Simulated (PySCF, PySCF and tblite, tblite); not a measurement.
# C₇H₉N: a scan of ring puckering, part 3 of 4

PySCF and tblite. Atoms count from 0. The steps go on from the part before.

### Step 13. Shieldings, coordinate held at -0.1: PBE0/pcSseg-1

Job settings and geometry (Å):

```
{"job": {"kind": "nmr", "xc": "PBE0", "basis": "pcSseg-1", "every": 1, "pop": false}, "charge": 0, "multiplicity": 1}
N      2.900139    -0.521162     2.534915
C      2.677659    -0.245299     1.443447
C      2.433311     0.095662     0.099784
C      1.207274     0.178434    -0.421169
C     -0.047877    -0.071767     0.325169
C     -1.112657     1.042703     0.183691
C     -2.070439     0.056911    -0.500389
C     -1.021420    -1.056150    -0.367171
H      3.320432     0.288773    -0.489339
H      1.091523     0.445660    -1.464104
H      0.174592    -0.333769     1.360828
H     -0.797296     1.875895    -0.441938
H     -1.462321     1.434222     1.135531
H     -2.322786     0.314946    -1.526384
H     -2.991438    -0.126479     0.048031
H     -1.318487    -1.890137     0.263340
H     -0.653393    -1.448253    -1.313853
```

What it wrote:

```text
coarse grid: 14248 points
cycle   1  E = -326.3078604895  dE =  1.136e+00  |g| = 4.660e-01  |ddm| = 3.847e+00
cycle   2  E = -326.1918862715  dE =  1.160e-01  |g| = 8.716e-01  |ddm| = 1.179e+00
cycle   3  E = -326.3599627157  dE = -1.681e-01  |g| = 1.552e-01  |ddm| = 7.809e-01
cycle   4  E = -326.3653054189  dE = -5.343e-03  |g| = 4.412e-02  |ddm| = 1.394e-01
cycle   5  E = -326.3657206794  dE = -4.153e-04  |g| = 1.320e-02  |ddm| = 4.855e-02
cycle   6  E = -326.3657601478  dE = -3.947e-05  |g| = 4.297e-03  |ddm| = 1.562e-02
cycle   7  E = -326.3657643555  dE = -4.208e-06  |g| = 1.408e-03  |ddm| = 4.146e-03
final grid: 137800 points
cycle   8  E = -326.4154907273  dE = -4.158e-05  |g| = 8.086e-03  |ddm| = 3.613e-02
cycle   9  E = -326.4154853580  dE =  5.369e-06  |g| = 9.516e-03  |ddm| = 1.529e-02
cycle  10  E = -326.4155073364  dE = -2.198e-05  |g| = 1.270e-03  |ddm| = 8.242e-03
cycle  11  E = -326.4155076361  dE = -2.997e-07  |g| = 6.217e-04  |ddm| = 1.295e-03
cycle  12  E = -326.4155077169  dE = -8.086e-08  |g| = 1.334e-04  |ddm| = 5.131e-04
cycle  13  E = -326.4155077207  dE = -3.781e-09  |g| = 2.736e-05  |ddm| = 1.161e-04
cycle  14  E = -326.4155077209  dE = -1.701e-10  |g| = 8.549e-06  |ddm| = 3.223e-05
converged SCF energy = -326.4155077209

GIAO shielding tensors (ppm)
atom      isotropic    diamagn.    paramagn.     s11        s22        s33       span
  0 N      -56.843     340.662    -397.504   -212.193   -180.995    222.659    434.852
  1 C       66.071     260.232    -194.161    -48.271    -46.927    293.412    341.682
  2 C       85.089     253.623    -168.534    -10.293    110.019    155.541    165.834
  3 C       16.674     255.183    -238.509   -116.607     20.578    146.051    262.658
  4 C      150.136     248.463     -98.327    132.345    154.142    163.922     31.577
  5 C      161.035     249.664     -88.629    146.922    152.078    184.104     37.183
  6 C      170.535     251.454     -80.919    161.100    164.538    185.967     24.867
  7 C      161.024     249.554     -88.530    146.866    152.098    184.110     37.244
  8 H       26.567      27.280      -0.713     22.920     26.908     29.874      6.953
  9 H       24.862      32.271      -7.409     21.165     24.567     28.854      7.690
 10 H       27.984      34.713      -6.729     23.802     26.991     33.160      9.358
 11 H       29.874      31.274      -1.401     26.935     28.106     34.580      7.645
 12 H       29.131      31.148      -2.017     25.898     27.111     34.385      8.487
 13 H       29.595      30.039      -0.444     26.387     26.945     35.452      9.065
 14 H       29.597      29.816      -0.219     26.558     26.686     35.548      8.990
 15 H       29.131      31.167      -2.037     25.902     27.109     34.381      8.479
 16 H       29.873      31.286      -1.413     26.932     28.100     34.586      7.654
```

It took 26 s on 1 thread of Arm Neoverse V1, shared host; peak memory 0.88 GiB.

Key values: HOMO -7.81 eV, LUMO -1.33 eV; dipole 4.32 D.

### Step 14. Shieldings, coordinate held at 15.6: PBE0/pcSseg-1

Job settings and geometry (Å):

```
{"job": {"kind": "nmr", "xc": "PBE0", "basis": "pcSseg-1", "every": 1, "pop": false}, "charge": 0, "multiplicity": 1}
N      3.060565    -0.478930     2.381314
C      2.743237    -0.212972     1.311048
C      2.381543     0.117167    -0.008584
C      1.115216     0.173479    -0.426390
C     -0.067730    -0.097384     0.424112
C     -1.156885     0.995444     0.310530
C     -1.924210     0.107723    -0.677535
C     -1.067490    -1.083330    -0.229260
H      3.212494     0.324233    -0.670388
H      0.909270     0.434295    -1.456149
H      0.243679    -0.348455     1.439636
H     -0.822660     1.963681    -0.058278
H     -1.685201     1.134890     1.249990
H     -1.747351     0.385163    -1.714333
H     -2.996369     0.019607    -0.515771
H     -1.563267    -1.704338     0.512430
H     -0.664060    -1.719170    -1.015541
```

What it wrote:

```text
coarse grid: 14248 points
cycle   1  E = -326.3097464862  dE =  1.148e+00  |g| = 4.639e-01  |ddm| = 3.811e+00
cycle   2  E = -326.1943202319  dE =  1.154e-01  |g| = 8.695e-01  |ddm| = 1.173e+00
cycle   3  E = -326.3614809419  dE = -1.672e-01  |g| = 1.538e-01  |ddm| = 7.777e-01
cycle   4  E = -326.3667216793  dE = -5.241e-03  |g| = 4.404e-02  |ddm| = 1.381e-01
cycle   5  E = -326.3671342465  dE = -4.126e-04  |g| = 1.327e-02  |ddm| = 4.889e-02
cycle   6  E = -326.3671737475  dE = -3.950e-05  |g| = 4.496e-03  |ddm| = 1.592e-02
cycle   7  E = -326.3671784310  dE = -4.683e-06  |g| = 1.384e-03  |ddm| = 4.273e-03
final grid: 137800 points
cycle   8  E = -326.4160738864  dE = -4.165e-05  |g| = 7.951e-03  |ddm| = 3.911e-02
cycle   9  E = -326.4160685747  dE =  5.312e-06  |g| = 9.390e-03  |ddm| = 1.522e-02
cycle  10  E = -326.4160898250  dE = -2.125e-05  |g| = 1.339e-03  |ddm| = 8.196e-03
cycle  11  E = -326.4160901724  dE = -3.473e-07  |g| = 5.878e-04  |ddm| = 1.302e-03
cycle  12  E = -326.4160902442  dE = -7.181e-08  |g| = 1.220e-04  |ddm| = 4.882e-04
cycle  13  E = -326.4160902473  dE = -3.153e-09  |g| = 3.293e-05  |ddm| = 1.176e-04
cycle  14  E = -326.4160902476  dE = -2.165e-10  |g| = 1.384e-05  |ddm| = 3.231e-05
converged SCF energy = -326.4160902476

GIAO shielding tensors (ppm)
atom      isotropic    diamagn.    paramagn.     s11        s22        s33       span
  0 N      -57.541     340.659    -398.200   -212.585   -180.936    220.898    433.483
  1 C       66.131     260.150    -194.019    -48.190    -46.982    293.564    341.754
  2 C       84.454     253.368    -168.915    -12.625    110.115    155.871    168.496
  3 C       18.232     255.400    -237.168   -118.991     17.766    155.920    274.912
  4 C      147.257     247.838    -100.581    134.014    147.801    159.955     25.941
  5 C      159.570     249.454     -89.884    143.721    156.882    178.107     34.385
  6 C      167.621     251.823     -84.202    153.446    165.495    183.923     30.476
  7 C      159.418     249.376     -89.958    143.499    156.661    178.094     34.595
  8 H       26.446      27.379      -0.934     22.857     26.696     29.784      6.927
  9 H       24.592      32.238      -7.645     20.700     24.016     29.061      8.360
 10 H       28.166      34.570      -6.404     23.254     27.253     33.989     10.735
 11 H       30.051      30.985      -0.934     26.852     27.458     35.843      8.991
 12 H       29.090      31.347      -2.257     25.982     27.311     33.977      7.996
 13 H       29.435      30.931      -1.496     26.373     27.594     34.338      7.965
 14 H       29.696      29.635       0.061     26.023     26.571     36.494     10.470
 15 H       29.083      31.359      -2.276     25.978     27.305     33.968      7.990
 16 H       30.046      31.006      -0.961     26.857     27.455     35.825      8.969
```

Run time: 25 s. Hardware: 1 thread of Arm Neoverse V1, shared host; peak memory 0.82 GiB.

Key values: HOMO -7.81 eV, LUMO -1.31 eV; dipole 4.37 D.

### Step 15. Shieldings, coordinate held at 28.6: PBE0/pcSseg-1

Job settings and geometry (Å):

```
{"job": {"kind": "nmr", "xc": "PBE0", "basis": "pcSseg-1", "every": 1, "pop": false}, "charge": 0, "multiplicity": 1}
N      3.125850    -0.455879     2.284265
C      2.765222    -0.193587     1.226850
C      2.351294     0.132914    -0.078363
C      1.070148     0.186120    -0.451445
C     -0.064979    -0.092214     0.453266
C     -1.208822     0.944041     0.392866
C     -1.786859     0.136824    -0.773412
C     -1.123804    -1.085269    -0.133208
H      3.156874     0.342760    -0.769972
H      0.836019     0.447499    -1.473770
H      0.306571    -0.335297     1.451990
H     -0.927893     1.980630     0.205527
H     -1.833836     0.888416     1.278276
H     -1.342931     0.402338    -1.726734
H     -2.871384     0.118676    -0.880140
H     -1.726716    -1.517832     0.657699
H     -0.752335    -1.869156    -0.791800
```

What it wrote:

```text
coarse grid: 14248 points
cycle   1  E = -326.3059178717  dE =  1.171e+00  |g| = 4.612e-01  |ddm| = 3.791e+00
cycle   2  E = -326.1897772670  dE =  1.161e-01  |g| = 8.699e-01  |ddm| = 1.173e+00
cycle   3  E = -326.3572188482  dE = -1.674e-01  |g| = 1.510e-01  |ddm| = 7.772e-01
cycle   4  E = -326.3622492332  dE = -5.030e-03  |g| = 4.443e-02  |ddm| = 1.369e-01
cycle   5  E = -326.3626677037  dE = -4.185e-04  |g| = 1.349e-02  |ddm| = 4.923e-02
cycle   6  E = -326.3627084519  dE = -4.075e-05  |g| = 4.606e-03  |ddm| = 1.612e-02
cycle   7  E = -326.3627134059  dE = -4.954e-06  |g| = 1.386e-03  |ddm| = 4.360e-03
final grid: 137800 points
cycle   8  E = -326.4119024927  dE = -4.800e-05  |g| = 8.008e-03  |ddm| = 4.788e-02
cycle   9  E = -326.4118974165  dE =  5.076e-06  |g| = 9.378e-03  |ddm| = 1.547e-02
cycle  10  E = -326.4119186755  dE = -2.126e-05  |g| = 1.290e-03  |ddm| = 8.217e-03
cycle  11  E = -326.4119189909  dE = -3.154e-07  |g| = 6.101e-04  |ddm| = 1.342e-03
cycle  12  E = -326.4119190675  dE = -7.661e-08  |g| = 1.480e-04  |ddm| = 5.087e-04
cycle  13  E = -326.4119190719  dE = -4.431e-09  |g| = 4.661e-05  |ddm| = 1.424e-04
cycle  14  E = -326.4119190724  dE = -4.532e-10  |g| = 1.790e-05  |ddm| = 4.563e-05
converged SCF energy = -326.4119190724

GIAO shielding tensors (ppm)
atom      isotropic    diamagn.    paramagn.     s11        s22        s33       span
  0 N      -59.051     340.603    -399.654   -212.759   -181.628    217.235    429.994
  1 C       66.108     260.110    -194.001    -48.420    -47.026    293.771    342.191
  2 C       81.689     253.128    -171.439    -19.208    108.622    155.653    174.861
  3 C       21.130     255.090    -233.961   -117.174     16.583    163.980    281.154
  4 C      143.421     247.250    -103.829    129.577    147.331    153.354     23.777
  5 C      156.018     249.819     -93.801    139.620    160.784    167.651     28.031
  6 C      163.711     252.253     -88.543    145.219    167.709    178.204     32.985
  7 C      154.319     249.991     -95.672    136.951    158.793    167.212     30.261
  8 H       26.302      27.337      -1.035     22.809     26.392     29.704      6.895
  9 H       24.374      32.075      -7.701     20.459     23.083     29.579      9.120
 10 H       28.144      34.421      -6.276     22.677     27.163     34.593     11.917
 11 H       30.077      30.968      -0.891     26.489     26.975     36.767     10.278
 12 H       29.329      31.742      -2.413     26.720     27.157     34.110      7.390
 13 H       29.454      31.659      -2.205     25.581     29.022     33.758      8.177
 14 H       29.793      29.813      -0.021     25.637     26.493     37.247     11.610
 15 H       29.305      31.832      -2.527     26.720     27.173     34.023      7.303
 16 H       30.053      31.080      -1.026     26.520     26.987     36.653     10.133
```

Wall time 25 s (1 thread of Arm Neoverse V1, shared host); peak memory 0.96 GiB.

In short: HOMO -7.80 eV, LUMO -1.37 eV; dipole 4.35 D.

### Step 16. Couplings, coordinate held at -34.9: B3LYP/6-31G*+pcJ-1

Job settings and geometry (Å):

```
{"job": {"kind": "j", "xc": "B3LYP", "basis": {"default": "6-31G*", "H": "pcJ-1"}, "nuclei": ["H"], "every": 2, "pop": false}, "charge": 0, "multiplicity": 1}
N      2.496823    -0.626584     2.774544
C      2.471333    -0.330376     1.666007
C      2.462277     0.035859     0.307394
C      1.338253     0.192595    -0.397477
C     -0.024541     0.000160     0.140431
C     -1.087641     1.074607    -0.153482
C     -2.100972    -0.068672    -0.041662
C     -1.008685    -0.932156    -0.672484
H      3.439348     0.185969    -0.132551
H      1.404584     0.478019    -1.439903
H     -0.006081    -0.277426     1.191228
H     -1.011414     1.458680    -1.165592
H     -1.163785     1.902789     0.552342
H     -3.043399     0.031598    -0.582041
H     -2.295879    -0.342623     0.989530
H     -0.985484    -1.995583    -0.438481
H     -0.913954    -0.775752    -1.740972
```

What it wrote:

```text
coarse grid: 14248 points
cycle   1  E = -326.8383235684  dE =  1.125e+00  |g| = 5.238e-01  |ddm| = 3.854e+00
cycle   2  E = -326.6842267100  dE =  1.541e-01  |g| = 9.778e-01  |ddm| = 1.500e+00
cycle   3  E = -326.9010794500  dE = -2.169e-01  |g| = 2.138e-01  |ddm| = 1.041e+00
cycle   4  E = -326.9117854481  dE = -1.071e-02  |g| = 4.936e-02  |ddm| = 2.098e-01
cycle   5  E = -326.9122932191  dE = -5.078e-04  |g| = 1.728e-02  |ddm| = 6.553e-02
cycle   6  E = -326.9123657840  dE = -7.256e-05  |g| = 5.673e-03  |ddm| = 2.189e-02
cycle   7  E = -326.9123734314  dE = -7.647e-06  |g| = 1.713e-03  |ddm| = 5.929e-03
final grid: 137800 points
cycle   8  E = -326.8513265600  dE = -4.784e-05  |g| = 7.401e-03  |ddm| = 3.487e-02
cycle   9  E = -326.8513176673  dE =  8.893e-06  |g| = 9.542e-03  |ddm| = 1.559e-02
cycle  10  E = -326.8513407425  dE = -2.308e-05  |g| = 1.208e-03  |ddm| = 8.946e-03
cycle  11  E = -326.8513410798  dE = -3.373e-07  |g| = 4.020e-04  |ddm| = 1.363e-03
cycle  12  E = -326.8513411199  dE = -4.015e-08  |g| = 1.237e-04  |ddm| = 5.233e-04
cycle  13  E = -326.8513411239  dE = -3.927e-09  |g| = 3.477e-05  |ddm| = 1.431e-04
cycle  14  E = -326.8513411240  dE = -1.846e-10  |g| = 2.261e-05  |ddm| = 4.674e-05
converged SCF energy = -326.8513411240

Indirect spin-spin couplings (Hz)
  i      j    bonds     total        FC       PSO       DSO        SD
  8 H    9 H    3     12.268    12.583     0.095    -0.410         -
  8 H   10 H    4     -1.087    -0.461     1.028    -1.654         -
  8 H   11 H    5     -0.171     0.056     0.510    -0.736         -
  8 H   12 H    5     -0.330    -0.039     0.597    -0.888         -
  8 H   13 H    6      0.311     0.619     0.738    -1.045         -
  8 H   14 H    6     -0.270     0.040     0.715    -1.025         -
  8 H   15 H    5     -0.299    -0.015     0.580    -0.864         -
  9 H   10 H    3      9.773    10.749     1.714    -2.689         -
  9 H   11 H    4      0.226    -0.275    -0.966     1.467         -
  9 H   12 H    4     -0.415    -0.158     0.665    -0.922         -
  9 H   13 H    5     -0.565    -0.312     0.701    -0.953         -
  9 H   15 H    4     -0.420    -0.157     0.672    -0.934         -
  9 H   16 H    4      0.230    -0.256    -0.930     1.416         -
 10 H   11 H    3      9.838    10.675     1.859    -2.696         -
 10 H   12 H    3      5.493     5.422     0.141    -0.069         -
 10 H   13 H    4     -0.517     0.092     1.373    -1.982         -
 10 H   14 H    4      0.688     0.063    -1.203     1.827         -
 10 H   15 H    3      4.916     4.822     0.096    -0.003         -
 10 H   16 H    3      8.233     9.037     1.810    -2.614         -
 11 H   12 H    2     -9.494    -9.087     1.926    -2.333         -
 11 H   13 H    3      6.002     6.057     0.310    -0.365         -
 11 H   14 H    3     11.173    12.100     1.943    -2.870         -
 11 H   15 H    4     -0.235     0.432     1.460    -2.127         -
 11 H   16 H    4      0.579     0.041    -1.053     1.591         -
 12 H   13 H    3     -0.330     0.159     1.059    -1.549         -
 12 H   14 H    3      5.714     5.766     0.306    -0.358         -
 12 H   15 H    4      8.665     9.315     1.559    -2.208         -
 12 H   16 H    4     -0.398     0.264     1.463    -2.125         -
 13 H   14 H    2     -9.781    -9.323     2.027    -2.485         -
 13 H   15 H    3     -0.348     0.160     1.088    -1.596         -
 13 H   16 H    3      6.001     6.062     0.332    -0.394         -
 14 H   15 H    3      5.810     5.856     0.300    -0.345         -
 14 H   16 H    3     11.311    12.243     1.944    -2.876         -
 15 H   16 H    2     -8.646    -8.194     1.970    -2.422         -
```

Wall time 35 s (1 thread of Arm Neoverse V1, shared host); peak memory 0.88 GiB.

Key values: HOMO -7.21 eV, LUMO -1.21 eV; dipole 4.14 D.

### Step 17. Couplings, coordinate held at -8.1: B3LYP/6-31G*+pcJ-1

Job settings and geometry (Å):

```
{"job": {"kind": "j", "xc": "B3LYP", "basis": {"default": "6-31G*", "H": "pcJ-1"}, "nuclei": ["H"], "every": 2, "pop": false}, "charge": 0, "multiplicity": 1}
N      2.801075    -0.542312     2.608263
C      2.632134    -0.262509     1.508208
C      2.451567     0.082681     0.155531
C      1.250496     0.178952    -0.419234
C     -0.038608    -0.058310     0.269783
C     -1.097484     1.058575     0.110732
C     -2.114950     0.026654    -0.394887
C     -1.006624    -1.034207    -0.440278
H      3.365855     0.266697    -0.393734
H      1.185335     0.449415    -1.465842
H      0.133111    -0.325745     1.313576
H     -0.821435     1.798093    -0.638848
H     -1.358173     1.573007     1.032258
H     -2.581184     0.257744    -1.350001
H     -2.894454    -0.197803     0.329344
H     -1.206172    -1.953944     0.103749
H     -0.688073    -1.286423    -1.450304
```

What it wrote:

```text
coarse grid: 14248 points
cycle   1  E = -326.8439022575  dE =  1.092e+00  |g| = 5.292e-01  |ddm| = 3.872e+00
cycle   2  E = -326.6897365621  dE =  1.542e-01  |g| = 9.803e-01  |ddm| = 1.502e+00
cycle   3  E = -326.9077482122  dE = -2.180e-01  |g| = 2.188e-01  |ddm| = 1.042e+00
cycle   4  E = -326.9189380138  dE = -1.119e-02  |g| = 4.956e-02  |ddm| = 2.140e-01
cycle   5  E = -326.9194543550  dE = -5.163e-04  |g| = 1.711e-02  |ddm| = 6.569e-02
cycle   6  E = -326.9195239091  dE = -6.955e-05  |g| = 6.179e-03  |ddm| = 2.226e-02
cycle   7  E = -326.9195331734  dE = -9.264e-06  |g| = 1.700e-03  |ddm| = 6.338e-03
final grid: 137800 points
cycle   8  E = -326.8591847444  dE = -4.343e-05  |g| = 7.225e-03  |ddm| = 3.077e-02
cycle   9  E = -326.8591767989  dE =  7.945e-06  |g| = 9.214e-03  |ddm| = 1.501e-02
cycle  10  E = -326.8591984013  dE = -2.160e-05  |g| = 1.237e-03  |ddm| = 8.522e-03
cycle  11  E = -326.8591987095  dE = -3.082e-07  |g| = 5.235e-04  |ddm| = 1.383e-03
cycle  12  E = -326.8591987651  dE = -5.556e-08  |g| = 1.815e-04  |ddm| = 5.374e-04
cycle  13  E = -326.8591987714  dE = -6.356e-09  |g| = 8.462e-05  |ddm| = 2.136e-04
cycle  14  E = -326.8591987732  dE = -1.781e-09  |g| = 1.617e-05  |ddm| = 9.351e-05
cycle  15  E = -326.8591987733  dE = -6.514e-11  |g| = 3.649e-06  |ddm| = 1.650e-05
converged SCF energy = -326.8591987733

Indirect spin-spin couplings (Hz)
  i      j    bonds     total        FC       PSO       DSO        SD
  8 H    9 H    3     12.050    12.357     0.086    -0.394         -
  8 H   10 H    4     -0.952    -0.321     1.047    -1.679         -
  8 H   12 H    5     -0.445    -0.110     0.699    -1.034         -
  8 H   14 H    6     -0.326    -0.004     0.762    -1.084         -
  8 H   15 H    5     -0.445    -0.110     0.699    -1.035         -
  9 H   10 H    3     10.284    11.250     1.740    -2.707         -
  9 H   11 H    4      0.198    -0.337    -0.962     1.496         -
  9 H   12 H    4     -0.593    -0.192     0.981    -1.382         -
  9 H   15 H    4     -0.590    -0.190     0.980    -1.380         -
  9 H   16 H    4      0.201    -0.335    -0.965     1.500         -
 10 H   11 H    3      7.138     7.815     1.572    -2.250         -
 10 H   12 H    3     10.566    10.300    -0.182     0.448         -
 10 H   13 H    4     -2.001    -1.304     1.484    -2.181         -
 10 H   14 H    4     -0.166    -0.038     0.287    -0.415         -
 10 H   15 H    3     10.571    10.306    -0.182     0.448         -
 10 H   16 H    3      7.126     7.804     1.572    -2.249         -
 11 H   12 H    2    -13.682   -13.301     1.915    -2.295         -
 11 H   13 H    3     11.877    11.746     0.026     0.106         -
 11 H   14 H    3      8.512     9.287     1.661    -2.436         -
 11 H   15 H    4     -1.772    -1.029     1.561    -2.304         -
 12 H   13 H    3      3.828     4.487     1.433    -2.092         -
 12 H   14 H    3     11.663    11.553     0.063     0.047         -
 12 H   15 H    4      1.382     1.852     1.003    -1.473         -
 12 H   16 H    4     -1.768    -1.025     1.561    -2.304         -
 13 H   14 H    2    -13.409   -12.972     2.028    -2.466         -
 13 H   15 H    3      3.836     4.495     1.432    -2.091         -
 13 H   16 H    3     11.869    11.738     0.027     0.104         -
 14 H   15 H    3     11.686    11.575     0.061     0.050         -
 14 H   16 H    3      8.504     9.279     1.660    -2.435         -
 15 H   16 H    2    -13.738   -13.361     1.912    -2.290         -
```

Wall time 36 s (1 thread of Arm Neoverse V1, shared host); peak memory 0.9 GiB.

In short: HOMO -7.28 eV, LUMO -1.21 eV; dipole 4.11 D.

(Continued in part 4 of 4.)
